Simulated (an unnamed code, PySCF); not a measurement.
# Gd(OCH3)3: plane waves, with and without spin–orbit coupling

Aim: solve Gd(OCH3)3 in a box with plane waves and see what spin–orbit coupling and a Hubbard U change. The structure is generated, not taken from experiment.

The runs use the unnamed code; DFT PBE, plane waves, PAW, molecule in a box with 9 Å of vacuum.

4 further runs of the same task are left out: 2 for a known fault of the program, 2 that didn't finish.

## Step 1: Starting geometry

16 atoms, charge 0, spin multiplicity 1.

Bond lengths: Gd1–O2 2.092 Å, Gd1–O7 2.092 Å, Gd1–O12 2.092 Å, O2–C3 1.388 Å, C3–H4 1.109 Å, C3–H5 1.109 Å, C3–H6 1.109 Å, O7–C8 1.388 Å, C8–H9 1.109 Å, C8–H10 1.109 Å, C8–H11 1.109 Å, O12–C13 1.388 Å, C13–H14 1.109 Å, C13–H15 1.109 Å, C13–H16 1.109 Å. Angles: O2–Gd1–O7 120.0°, O2–Gd1–O12 120.0°, O7–Gd1–O12 120.0°, Gd1–O2–C3 179.6°, O2–C3–H4 111.9°, O2–C3–H5 111.8°, O2–C3–H6 112.1°, H4–C3–H5 106.7°, H4–C3–H6 107.0°, H5–C3–H6 106.9°, Gd1–O7–C8 179.6°, O7–C8–H9 111.9°, O7–C8–H10 111.8°, O7–C8–H11 112.1°, H9–C8–H10 106.7°, H9–C8–H11 107.0°, H10–C8–H11 106.9°, Gd1–O12–C13 179.6° and more.

As a file:

```
atom    x (Å)    y (Å)    z (Å)
 Gd1   0.0000   0.0000   0.0134
  O2   2.0924   0.0043   0.0019
  C3   3.4802  -0.0007  -0.0107
  H4   3.8905   0.7032  -0.7633
  H5   3.9025   0.2996   0.9700
  H6   3.8921  -1.0036  -0.2452
  O7  -1.0499   1.8099   0.0019
  C8  -1.7395   3.0143  -0.0107
  H9  -2.5543   3.0177  -0.7633
 H10  -2.2107   3.2299   0.9700
 H11  -1.0769   3.8725  -0.2452
 O12  -1.0425  -1.8141   0.0019
 C13  -1.7407  -3.0136  -0.0107
 H14  -1.3362  -3.7209  -0.7633
 H15  -1.6918  -3.5294   0.9700
 H16  -2.8152  -2.8689  -0.2452
```

Formal oxidation states: Gd +3. Each metal's 7 4f electrons lie in its core potential, so multiplicities, spins and levels count the valence alone. In the runs below they are in the valence, and the state is a octet. An earlier session relaxed this geometry at B3LYP, Gd lcecp-1-SVP with ECP53, O def2-SVP, C def2-SVP, H def2-SVP (singlet, point group C3).

## Step 2: Scalar-relativistic

Input file input.yaml:

```yaml
crystal:
  lattice:
    - [15.72, 0.0, 0.0]
    - [0.0, 16.59, 0.0]
    - [0.0, 0.0, 10.73]
  atoms:
    - { symbol: Gd, position: [0.46534415, 0.49553406, 0.49176701], spin: 7.0 }
    - { symbol: O, position: [0.59844529, 0.49579084, 0.49069525] }
    - { symbol: C, position: [0.68673155, 0.49549186, 0.48952377] }
    - { symbol: H, position: [0.71283333, 0.53792285, 0.4193849] }
    - { symbol: H, position: [0.71359415, 0.51359132, 0.58091612] }
    - { symbol: H, position: [0.71293448, 0.43503918, 0.46766263] }
    - { symbol: O, position: [0.39855916, 0.6046299, 0.49069525] }
    - { symbol: C, position: [0.35468957, 0.67722785, 0.48952377] }
    - { symbol: H, position: [0.30285814, 0.67743159, 0.4193849] }
    - { symbol: H, position: [0.32471565, 0.69022182, 0.58091612] }
    - { symbol: H, position: [0.39683842, 0.7289566, 0.46766263] }
    - { symbol: O, position: [0.39902799, 0.38618204, 0.49069525] }
    - { symbol: C, position: [0.35461196, 0.31388246, 0.48952377] }
    - { symbol: H, position: [0.38034097, 0.27124774, 0.4193849] }
    - { symbol: H, position: [0.35772265, 0.28278903, 0.58091612] }
    - { symbol: H, position: [0.28625954, 0.32260639, 0.46766263] }
basis:
  ecutwfc: 420
  ecutrho_ratio: 4
kpoints:
  mp_grid: { grid: [1, 1, 1] }
hamiltonian:
  xc: pbe
scf:
  occupations: { method: gaussian, width: 0.01 }
output:
  forces: true
  eigenvalues: true
  populations: true
  hubbard: { sites: [{ species: Gd, l: f }] }
magnetization:
  spin_polarized: true
```

Started as:

```console
$ dft run input.yaml --threads 4 --pin off --max-ram 8192MiB --backend cpu --events-out ev --progress --plain --runs-dir out
```

Log:

```text
Warning: RAYON_NUM_THREADS=4 ignored (pool sized by the plan → 4); use --threads N
Gd: projections on atomic orbitals take those of the free atom [Kr 4d10] 4f7 5s2 5p6 5d1 6s2, of charge +0.00 (hamiltonian.pseudopotentials.projection_atoms); the dataset's partial waves leave at most 2.5e-4 of an orbital's norm unspanned inside its sphere
Engine: dft, aarch64-unknown-linux-gnu
Pseudopotentials: kind: paw
Pseudopotential: Gd, paw, valence charge 18, recommended cutoff 420 eV (normal), Gd.paw
Pseudopotential: O, paw, valence charge 6, recommended cutoff 420 eV (normal), O.paw
Pseudopotential: C, paw, valence charge 4, recommended cutoff 420 eV (normal), C.paw
Pseudopotential: H, paw, valence charge 1, recommended cutoff 420 eV (normal), H.paw
Functional definition: PBE
  parameter kappa = 0.804
  parameter beta = 0.06672455060314922
  exchange = pbe_x(kappa = kappa, mu = beta*pi^2/3)
  correlation = pbe_c(beta = beta)
Crystal: 16 atoms, lattice volume = 2798.328 Å³
Basis set: ecut = 420 eV, 54637 PW (Γ), exchange–correlation on 216×240×144 points (8 copies of the dense FFT grid, shifted against one another)
Bands: 48, of which v1, the nominal top of the filled ones, is band 29 counted from 1 (28 counted from 0)
Symmetry: 1 space group operations
Space group: P1 (ITA 1), of the structure as read, at distance tolerance 1.4e-4 Å
Magnetic group: BNS 1.1 (UNI 1), of the structure as read, at distance tolerance 1.4e-4 Å
k-points: 1
Non-local potential: Gd, projectors of the file, l = 0: 3, l = 1: 2, l = 2: 2, l = 3: 3
Non-local potential: O, projectors of the file, l = 0: 2, l = 1: 2, l = 2: 1
Non-local potential: C, projectors of the file, l = 0: 2, l = 1: 2, l = 2: 1
Non-local potential: H, projectors of the file, l = 0: 2, l = 1: 1
PAW form: soft (Blöchl's): semilocal exchange-correlation on the pseudo side does not see the compensation charge
PAW one-centre angular grid: Gd, 590 points (default); XC on 64 Gauss nodes
PAW one-centre angular grid: O, 110 points (default); XC on 64 Gauss nodes
PAW one-centre angular grid: C, 110 points (default); XC on 64 Gauss nodes
PAW one-centre angular grid: H, 110 points (default); XC on 64 Gauss nodes
Initial density: superposition of atomic densities (neutral atoms: chi_scale 0, normalization atom)
Starting moments: Σ|m| = 7 μB on 1 of 16 sites
Initial wavefunctions: pseudopotential atomic-orbital guess
Functional: x = pbe(κ = 0.804, μ = 0.2195149727645171), c = pbe(β = 0.06672455060314922)
SCF iter   1: F=—  HF=-11945.266153 eV  |F-HF|=—  |Δ(HF+E_count)|=         —  Δρ=1.79e-2 (↑1.70e-2 ↓1.79e-2)  dr2=3.74e1  dr2_m=3.65e-1  M=7.000 μB ∫|m|=7.018 μB  β_m=0.30  ethr=3.10e-3  ⟨swp⟩=7.5  Hψ=497  notcnv=0  defer=13
Mixer restart at iter 1: flushing history
preconditioner: auto → Resta (q_TF=auto, 1.426 Å⁻¹)  ε∞=1.1  [insulator: Δε(μ)=4.008 eV  Ē_g=12.222 eV  σ=0.010 eV  W_gap=1.00  n_scr=144 (ndim 8)  ℏωp=4.6 eV  f_vac=0.842  D(μ)=0.00/eV (n_scr^D=0)  ε∞_Penn≈1.1  vacuum switching on, ρ_ref=1.1e-2 e/Å³]
spin=Collinear: Resta preconditioning applied to the charge; magnetization (m = ρ↑ − ρ↓) channel mixes plain (no charge-response kernel on spin).
SCF iter   2: F=—  HF=-11935.165682 eV  |F-HF|=—  |Δ(HF+E_count)|=    1.01e1  Δρ=7.99e-3 (↑7.99e-3 ↓7.98e-3)  dr2=5.52e0  dr2_m=1.37e-1  M=7.000 μB ∫|m|=7.010 μB  β_m=0.36  ethr=3.10e-3  ⟨swp⟩=4.0  Hψ=243  notcnv=0  defer=24
SCF iter   3: F=—  HF=-11933.425982 eV  |F-HF|=—  |Δ(HF+E_count)|=    1.74e0  Δρ=4.22e-3 (↑3.77e-3 ↓4.22e-3)  dr2=1.10e0  dr2_m=4.29e-2  M=7.000 μB ∫|m|=7.010 μB  β_m=0.46  ethr=3.10e-3  ⟨swp⟩=4.0  Hψ=182  notcnv=0  defer=24
SCF iter   4: F=—  HF=-11933.102702 eV  |F-HF|=—  |Δ(HF+E_count)|=   3.23e-1  Δρ=1.10e-3 (↑1.10e-3 ↓1.05e-3)  dr2=5.55e-2  dr2_m=6.72e-3  M=7.000 μB ∫|m|=7.011 μB  β_m=0.48  ethr=1.93e-3  ⟨swp⟩=4.0  Hψ=175  notcnv=0  defer=22
SCF iter   5: F=—  HF=-11933.095122 eV  |F-HF|=—  |Δ(HF+E_count)|=   7.58e-3  Δρ=3.64e-4 (↑2.33e-4 ↓3.64e-4)  dr2=4.17e-3  dr2_m=1.20e-3  M=7.000 μB ∫|m|=7.012 μB  β_m=0.63  ethr=9.74e-5  ⟨swp⟩=4.5  Hψ=190  notcnv=0  defer=22
SCF iter   6: F=—  HF=-11933.098299 eV  |F-HF|=—  |Δ(HF+E_count)|=   3.18e-3  Δρ=1.12e-4 (↑1.12e-4 ↓7.97e-5)  dr2=7.21e-4  dr2_m=1.22e-4  M=7.000 μB ∫|m|=7.013 μB  β_m=0.63  ethr=7.32e-6  ⟨swp⟩=5.0  Hψ=210  notcnv=0  defer=22
SCF iter   7: F=—  HF=-11933.098288 eV  |F-HF|=—  |Δ(HF+E_count)|=   1.07e-5  Δρ=6.27e-5 (↑4.52e-5 ↓6.27e-5)  dr2=2.28e-4  dr2_m=2.45e-5  M=7.000 μB ∫|m|=7.014 μB  β_m=0.63  ethr=1.27e-6  ⟨swp⟩=3.0  Hψ=172  notcnv=0  defer=22
SCF iter   8: F=—  HF=-11933.098431 eV  |F-HF|=—  |Δ(HF+E_count)|=   1.43e-4  Δρ=4.53e-5 (↑3.35e-5 ↓4.53e-5)  dr2=1.52e-4  dr2_m=5.43e-6  M=7.000 μB ∫|m|=7.014 μB  β_m=0.55  ethr=4.01e-7  ⟨swp⟩=2.0  Hψ=158  notcnv=0  defer=22
SCF iter   9: F=—  HF=-11933.098436 eV  |F-HF|=—  |Δ(HF+E_count)|=   4.79e-6  Δρ=1.99e-5 (↑1.10e-5 ↓1.99e-5)  dr2=1.55e-5  dr2_m=1.79e-6  M=7.000 μB ∫|m|=7.014 μB  β_m=0.62  ethr=2.66e-7  ⟨swp⟩=2.0  Hψ=141  notcnv=0  defer=22
SCF iter  10: F=—  HF=-11933.098679 eV  |F-HF|=—  |Δ(HF+E_count)|=   2.43e-4  Δρ=7.62e-6 (↑7.62e-6 ↓5.21e-6)  dr2=1.93e-6  dr2_m=4.45e-7  M=7.000 μB ∫|m|=7.014 μB  β_m=0.63  ethr=2.71e-8  ⟨swp⟩=2.0  Hψ=162  notcnv=0  defer=22
SCF iter  11: F=—  HF=-11933.098681 eV  |F-HF|=—  |Δ(HF+E_count)|=   2.09e-6  Δρ=3.64e-6 (↑2.08e-6 ↓3.64e-6)  dr2=2.94e-7  dr2_m=1.50e-7  M=7.000 μB ∫|m|=7.014 μB  β_m=0.66  ethr=3.38e-9  ⟨swp⟩=2.0  Hψ=153  notcnv=0  defer=22
SCF iter  12: F=—  HF=-11933.098681 eV  |F-HF|=—  |Δ(HF+E_count)|=   5.19e-7  Δρ=1.27e-6 (↑1.21e-6 ↓1.27e-6)  dr2=6.25e-8  dr2_m=2.39e-8  M=7.000 μB ∫|m|=7.014 μB  β_m=0.66  ethr=5.15e-10  ⟨swp⟩=2.0  Hψ=149  notcnv=0  defer=22
SCF iter  13: F=-11933.098681 eV  HF=-11933.098681 eV  |F-HF|=5.11e-8  |Δ(HF+E_count)|=   2.07e-8  Δρ=8.82e-7 (↑8.82e-7 ↓8.27e-7)  dr2=5.81e-8  dr2_m=4.84e-9  M=7.000 μB ∫|m|=7.014 μB  ethr=1.10e-10  ⟨swp⟩=34.5  Hψ=1102  notcnv=0
SCF 1 converged in 13 iterations: F = -11933.098681 eV  dr2 = 5.81e-8
iteration 13: the least curvature of the free energy that was read at this close is 0.889 (0.889 in the run's own bands): not negative
SCF converged after 13 iterations
Magnetization: 7.0000 μB (32.0000 up, 25.0000 down)
Absolute magnetization: 7.0153 μB (∫|ρ↑−ρ↓|, with the PAW one-centre terms)
Spin contamination: 0.0086 ħ² per cell (⟨S²⟩ above its minimum at these occupations)
Per-site moments (μB) at R_I (Å): [(6.6588231737927135, 0.8631071368017729), (0.005274871299249238, 0.5725193895372345), (-0.0001850943860988162, 0.45751014533107537), (0.00045197478986528413, 0.4575351983815626), (0.0002635466167549367, 0.45751014533107537), (0.0006900030549655879, 0.45758158271331517), (0.005275313798611042, 0.5725177266240761), (-0.00018529967004446752, 0.45751161233775384), (0.00045206065255243944, 0.4575378372876533), (0.00026351993317428, 0.45751161233775384), (0.0006901035305755107, 0.4575791123668682), (0.005276011490106751, 0.5725211035895965), (-0.00018521456719724385, 0.45751006481520945), (0.00045204482718803706, 0.457534316549418), (0.0002635044182817127, 0.45751006481520945), (0.0006901601189709874, 0.45758136446262404)]
Free energy (F): -11933.098681 eV
Harris-Foulkes:  -11933.098681 eV  (|F-HF|=5.11e-8)
Internal energy: -11933.098681 eV  (E = F + TS)
E sigma→0 (E₀):  -11933.098681 eV
Fermi energy:    -3.731233 eV
--- Per-component energies (eV) ---
  E_band       = -767.221899
  E_kinetic    = 1325.641076
  E_local      = -15188.702121  (includes V_loc(G=0)·N_el)
  E_nonlocal   = 531.302494
  E_hartree    = 6809.694872
  E_xc         = -677.850688
  E_vxc        = -815.286647  (∫ρ·V_xc dr)
  E_paw        = -7228.425806  (= ΣΔE_a)
  E_vpaw       = -239.561282  (= ΣTr[D̂ρ^β])
  E_aug_tail   = -0.005070  (compensation charges beyond the density's cutoff)
  E_ewald      = 2495.246563
  E_smearing   = -0.000000  (= −TS)
  E_closure    = -0.000000  (closes the sum)
  Σ components = -11933.098681   (vs F -11933.098681, Δ=0.00e0)
--- Forces (eV/Å), atoms counted from 1 ---
  atom   1  Gd    -0.00013864    -0.00007016    -0.00194863
  atom   2  O     -0.57196036     0.00213395     0.00309812
  atom   3  C      0.47309908     0.00410769     0.00140009
  atom   4  H     -0.07319346    -0.04697365     0.04662848
  atom   5  H     -0.07453581    -0.02115542    -0.06389508
  atom   6  H     -0.07328036     0.06256378     0.01341195
  atom   7  O      0.28445695    -0.49669989     0.00316310
  atom   8  C     -0.24062195     0.40767433     0.00140175
  atom   9  H      0.07753590    -0.03987987     0.04665851
  atom  10  H      0.05552734    -0.05407935    -0.06390683
  atom  11  H     -0.01738734    -0.09454968     0.01333444
  atom  12  O      0.28801203     0.49450883     0.00314508
  atom  13  C     -0.23305808    -0.41156452     0.00138837
  atom  14  H     -0.00413530     0.08679468     0.04658338
  atom  15  H      0.01905080     0.07507648    -0.06388926
  atom  16  H      0.09085366     0.03214133     0.01342484
  max |Σ_I F_I| component: 2.24e-4 eV/Å
--- Band table (eV) ---
  k-point 0 ↑: bands = ["-48.2418", "-26.2908", "-26.2908", "-25.9249", "-23.3599", "-22.7694", "-22.7692", "-15.3735", "-15.1556", "-15.1555", "-10.2773", "-9.8565", "-9.8564", "-9.7777", "-9.7776", "-9.7450", "-9.7315", "-9.5742", "-9.5742", "-7.6981", "-7.6030", "-7.6030", "-7.5515", "-7.5514", "-7.5360", "-7.2458", "-5.6497", "-5.6495", "-5.5306", "-5.5304", "-5.2825", "-5.0417", "-1.9906", "-0.0538", "0.0616", "0.0620", "0.0972", "0.1155", "0.3238", "0.5067", "0.6772", "0.7963", "1.0190", "1.0698", "1.1396", "1.2741", "1.4808", "1.5056"]
  k-point 0 ↓: bands = ["-45.2209", "-24.8131", "-24.8130", "-23.8001", "-23.3293", "-22.1154", "-22.1153", "-15.3474", "-15.0839", "-15.0838", "-10.1085", "-9.8016", "-9.8015", "-9.7646", "-9.7645", "-9.7298", "-9.7065", "-9.3974", "-9.3972", "-5.6853", "-5.6851", "-5.4805", "-5.4803", "-5.3817", "-5.3400", "-2.4207", "-2.4105", "-2.4105", "-2.3304", "-2.3304", "-2.2208", "-2.0400", "-1.5390", "-0.0016", "0.1311", "0.1494", "0.4238", "0.5230", "0.6056", "0.6098", "0.8205", "0.8275", "1.0394", "1.0806", "1.1684", "1.3311", "1.5677", "1.5845"]
--- Löwdin populations: 16 sites ---
  site symbol       q [e]    m [muB]
     0     Gd     16.7747     6.9201
     1      O      6.5240     0.0223
     2      C      4.2083    -0.0019
     3      H      0.8205     0.0011
     4      H      0.8198     0.0007
     5      H      0.8213     0.0016
     6      O      6.5239     0.0223
     7      C      4.2083    -0.0019
     8      H      0.8205     0.0011
     9      H      0.8198     0.0007
    10      H      0.8213     0.0016
    11      O      6.5239     0.0223
    12      C      4.2084    -0.0019
    13      H      0.8205     0.0011
    14      H      0.8198     0.0007
    15      H      0.8213     0.0016
  spilling = 0.011293 (of n_electrons = 57.000000)
--- Occupation matrices: 1 shell (Löwdin-built; ε = 2.00e-2, provisional) ---
  Gd0 f_4F: site group C1 (1)
  Gd0 f_4F up     Tr n = 6.9945  λ = 0.997 0.999 0.999 1.000 1.000 1.000 1.000  [7× z3 0.14 A(1.00)]
  Gd0 f_4F dn     Tr n = 0.1862  λ = 0.015 0.015 0.018 0.018 0.022 0.032 0.066  [6× z3 0.17 A(1.00) | y(3x2-y2) 1.00 A(1.00)]
  Tr n, λ and their labels are of the run-group-symmetrised matrices; stabiliser: 1 of 2 elements of G0×{1,Θ} (closed), max defect 8.4e-16 at τ = 4.2e-3
```

Run time: 14 s. Hardware: 4 threads of Arm Neoverse V2, shared host; peak memory 2.1 GiB.

Levels from the highest filled one (eV). Filled: -0.61, -0.61, -0.49, -0.49, -0.44, -0.44, -0.34, -0.30, -0.24, 0.00. Empty: 2.62, 2.63, 2.63, 2.71, 2.71, 2.82, 3.00, 3.05.

The f shell of Gd1 holds 7.18 electrons.

## Step 3: Spin–orbit coupling

input.yaml: that of step 2 with these lines changed.

```diff
@@ -6,3 +6,3 @@
   atoms:
-    - { symbol: Gd, position: [0.46534415, 0.49553406, 0.49176701], spin: 7.0 }
+    - { symbol: Gd, position: [0.46534415, 0.49553406, 0.49176701], spin: 7.0, spin_axis: [0.0, 0.0, 1.0] }
     - { symbol: O, position: [0.59844529, 0.49579084, 0.49069525] }
@@ -36,3 +36,8 @@
   hubbard: { sites: [{ species: Gd, l: f }] }
+  write_density: true
+  write_potential: true
+  elf: true
+  volumetric_format: npy
 magnetization:
-  spin_polarized: true
+  noncollinear: true
+  spin_orbit: true
```

Started as:

```console
$ dft run input.yaml --threads 4 --pin off --max-ram 8192MiB --backend cpu --events-out ev --progress --plain --runs-dir out
```

Log, shortened:

```text
Warning: RAYON_NUM_THREADS=4 ignored (pool sized by the plan → 4); use --threads N
Gd: projections on atomic orbitals take those of the free atom [Kr 4d10] 4f7 5s2 5p6 5d1 6s2, of charge +0.00 (hamiltonian.pseudopotentials.projection_atoms); the dataset's partial waves leave at most 3.2e-4 of an orbital's norm unspanned inside its sphere
[...]
Pseudopotentials: kind: paw_fr
Pseudopotential: Gd, paw_fr, valence charge 18, recommended cutoff 420 eV (normal), Gd.paw#standard-fr
Pseudopotential: O, paw_fr, valence charge 6, recommended cutoff 420 eV (normal), O.paw#standard-fr
[...]
WARN: The output density's exchange-correlation potential varies sharply where the density is thin. Do not read a vacuum level from v_tot or v_xc, or from such a field of the output density. On a cell that repeats whose density bears no net charge and no dipole along the vacuum's axis use [...]
     7      C      4.2082
     8      H      0.8204
     9      H      0.8198
    10      H      0.8213
    11      O      6.5249
    12      C      4.2083
    13      H      0.8204
    14      H      0.8198
    15      H      0.8213
  spilling = 0.011311 (of n_electrons = 57.000000)
--- Occupation matrices: 1 shell (Löwdin-built; ε = 2.00e-2, provisional) ---
  Gd0 f_4F: site group C1 (1)
  Gd0 f_4F spinor Tr n = 7.1778  λ = 0.015 0.015 0.016 0.019 0.022 0.031 0.066 0.997 0.999 0.999 0.999 1.000 1.000 1.000  [6× z3 0.17 A1/2(1.00) | y(3x2-y2) 0.99 A1/2(1.00) | 7× x(x2-3y2) 0.14 A1/2(1.00)]
  Tr n, λ and their labels are of the run-group-symmetrised matrices; stabiliser: 1 of 2 elements of G0×{1,Θ} (closed), max defect 8.4e-16 at τ = 4.2e-3
```

Run time: 95 s. Hardware: 4 threads of Arm Neoverse V2, shared host; peak memory 5.2 GiB.

Levels from the highest filled one (eV). Filled: -0.62, -0.61, -0.52, -0.48, -0.47, -0.43, -0.34, -0.31, -0.25, 0.00. Empty: 2.57, 2.59, 2.66, 2.68, 2.78, 2.96, 3.04, 3.22.

The f shell of Gd1 holds 7.18 electrons, with a spin moment of 6.76 μB and an orbital moment of 0.05 μB, along it.

(Part 1 of 3 ends here.)
